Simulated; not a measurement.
**MP2/6-31G(d) (spherical functions) run of C3H3F3O2 (methyl trifluoroacetate)**

Aim: the vertical singlet–triplet gap of C3H3F3O2 (methyl trifluoroacetate) at MP2/6-31G* (spherical functions), from 2 runs. 

The results are computed with an electronic-structure code.

64 further runs of the same task are left out: 64 set aside as unsound or not needed. Runs told in other sessions of the task aren't counted.

### Step 1. Starting point

The species is C3H3F3O2 (11 atoms), meant as a singlet with charge 0. SMILES: `COC(=O)C(F)(F)F`. Geometry: relaxed at PBE0-D4/def2-TZVP. This is one conformer, not always the lowest.

Bond lengths: C1–O2 1.430 Å, O2–C3 1.320 Å, C3–O4 1.193 Å, C3–C5 1.545 Å, C5–F6 1.334 Å, C5–F7 1.321 Å, C5–F8 1.333 Å, C1–H9 1.086 Å, C1–H10 1.090 Å, C1–H11 1.090 Å. Some angles: C1–O2–C3 115.3°, O2–C3–O4 127.1°, O2–C3–C5 109.6°, O4–C3–C5 123.3°, C3–C5–F6 110.4°, C3–C5–F7 110.4°, C3–C5–F8 110.6°, F6–C5–F7 108.6°, F6–C5–F8 108.2°, F7–C5–F8 108.6°.

### Step 2. The energy at MP2/6-31G(d) (spherical functions)

Input file in.yaml:

```yaml
crystal:
  periodic: [false, false, false]
  atoms:
    - symbol: C
      position_ang: [0.987340, -1.388300, 0.800210]
    - symbol: O
      position_ang: [0.048370, -0.316560, 0.677640]
    - symbol: C
      position_ang: [-0.029210, 0.230460, -0.520820]
    - symbol: O
      position_ang: [0.592550, -0.074050, -1.492370]
    - symbol: C
      position_ang: [-1.073790, 1.368470, -0.504200]
    - symbol: F
      position_ang: [-0.719200, 2.313270, 0.367600]
    - symbol: F
      position_ang: [-1.175430, 1.917080, -1.701670]
    - symbol: F
      position_ang: [-2.270350, 0.900460, -0.147950]
    - symbol: H
      position_ang: [0.921890, -1.718460, 1.833240]
    - symbol: H
      position_ang: [1.992680, -1.035020, 0.570100]
    - symbol: H
      position_ang: [0.725140, -2.197350, 0.118230]
basis:
  gaussian:
    orbitals: 6-31G_st_-spherical.json
correlation:
  method: mp2
  frozen_orbitals: {C: 1, F: 1, H: 0, O: 1}
accuracy: high
```

The basis set 6-31G* is read from a file made from the Basis Set Exchange's data (not shown).

On the command line:

```
$ dft run in.yaml --threads 1 --pin off --max-ram 3480MiB --events-out events.jsonl --progress --plain --runs-dir runs
```

The program printed:

```text
Warning: RAYON_NUM_THREADS=1 ignored (pool sized by the plan → 1); use --threads N
Functional definition: HF
  name "HF"
  exchange = exact_x
  correlation = 0
2801 factors; integrals over basis functions are off by at most 9.4e-9 eV
mean field evaluation 1: about -15324.1765 eV, gradient 5.8e1 eV
mean field evaluation 2: about -15324.3044 eV, gradient 5.8e1 eV
mean field evaluation 4: about -15330.7149 eV, gradient 5.1e0 eV
mean field evaluation 8: about -15330.8054 eV, gradient 5.6e-1 eV
mean field evaluation 16: about -15330.8077 eV, gradient 7.5e-8 eV
mean field -15330.80772257 eV, -563.3967922096 hartree, gradient 7.5e-8 eV, S^2 0.000000; 0 other end points of the search recorded, 0 dependent functions left out
8 core orbitals not correlated: weight in the atoms' cores, before any rotation towards them, 1.000 or more for the frozen orbitals, at most 0.000 for the correlated occupied ones
reference -15330.80772257 eV, -563.3967922096 hartree; 24, 24 occupied and 86, 86 virtual orbitals, 2801 factors
second order -33.34025682 eV of doubles, -0.00000000 eV of singles
Total energy: -15364.14797938 eV, -564.6220240487 hartree
```

Wall time 11 s (1 thread of Arm Neoverse V1, shared host); peak memory 0.45 GiB.

### Step 3. The triplet at the same level

Input file run.yaml:

```yaml
crystal:
  periodic: [false, false, false]
  atoms:
    - {symbol: C, position_ang: [0.987340, -1.388300, 0.800210]}
    - {symbol: O, position_ang: [0.048370, -0.316560, 0.677640]}
    - {symbol: C, position_ang: [-0.029210, 0.230460, -0.520820]}
    - {symbol: O, position_ang: [0.592550, -0.074050, -1.492370]}
    - {symbol: C, position_ang: [-1.073790, 1.368470, -0.504200]}
    - {symbol: F, position_ang: [-0.719200, 2.313270, 0.367600]}
    - {symbol: F, position_ang: [-1.175430, 1.917080, -1.701670]}
    - {symbol: F, position_ang: [-2.270350, 0.900460, -0.147950]}
    - {symbol: H, position_ang: [0.921890, -1.718460, 1.833240]}
    - {symbol: H, position_ang: [1.992680, -1.035020, 0.570100]}
    - {symbol: H, position_ang: [0.725140, -2.197350, 0.118230]}
basis:
  gaussian: {orbitals: 6-31G_st_-spherical.json}
magnetization: {spin_polarized: true, initial_magnetization: 2}
correlation: {method: mp2, frozen_orbitals: {C: 1, F: 1, H: 0, O: 1}}
accuracy: high
```

The basis set 6-31G* is read from a file made from the Basis Set Exchange's data (not shown).

On the command line:

```
$ dft run run.yaml --threads 1 --pin off --max-ram 3480MiB --events-out events.jsonl --progress --plain --runs-dir runs
```

The program printed:

```text
Warning: RAYON_NUM_THREADS=1 ignored (pool sized by the plan → 1); use --threads N
[... 4 set-up lines as earlier in the session ...]
2801 factors; integrals over basis functions are off by at most 9.4e-9 eV
mean field evaluation 1: about -15318.0700 eV, gradient 3.8e1 eV
mean field evaluation 2: about -15318.0831 eV, gradient 3.8e1 eV
mean field evaluation 4: about -15325.4037 eV, gradient 5.5e0 eV
mean field evaluation 8: about -15326.3682 eV, gradient 5.9e-1 eV
mean field evaluation 16: about -15326.3808 eV, gradient 2.2e-8 eV
mean field evaluation 32: about -15326.3711 eV, gradient 7.2e-1 eV
mean field -15326.38075813 eV, -563.2341042673 hartree, gradient 5.3e-8 eV, S^2 2.014957; 5 other end points of the search recorded, 0 dependent functions left out
8 core orbitals not correlated: weight in the atoms' cores, before any rotation towards them, 1.000 or more for the frozen orbitals, at most 0.000 for the correlated occupied ones
reference -15326.38075813 eV, -563.2341042673 hartree; 25, 23 occupied and 85, 87 virtual orbitals, 2801 factors
second order -31.70556572 eV of doubles, -0.00000000 eV of singles
Total energy: -15358.08632385 eV, -564.3992623168 hartree
```

Run time: 29 s. Hardware: 1 thread of Arm Neoverse V1, shared host; peak memory 0.6 GiB.

### Step 4. What came out

At MP2/6-31G* (spherical functions), 8 core orbitals frozen:

```
                                            quantity          value
                               singlet: total energy  -564.62202 Eh
singlet: correlation energy (8 core orbitals frozen)    -1225.2 mEh
                               triplet: total energy  -564.39926 Eh
triplet: correlation energy (8 core orbitals frozen)    -1165.2 mEh
          triplet: ⟨S²⟩ of the reference determinant          2.015
    vertical energy of the triplet above the singlet       6.062 eV
```

**Reading.** At this shape the triplet lies 6.06 eV (140 kcal/mol) above the singlet.
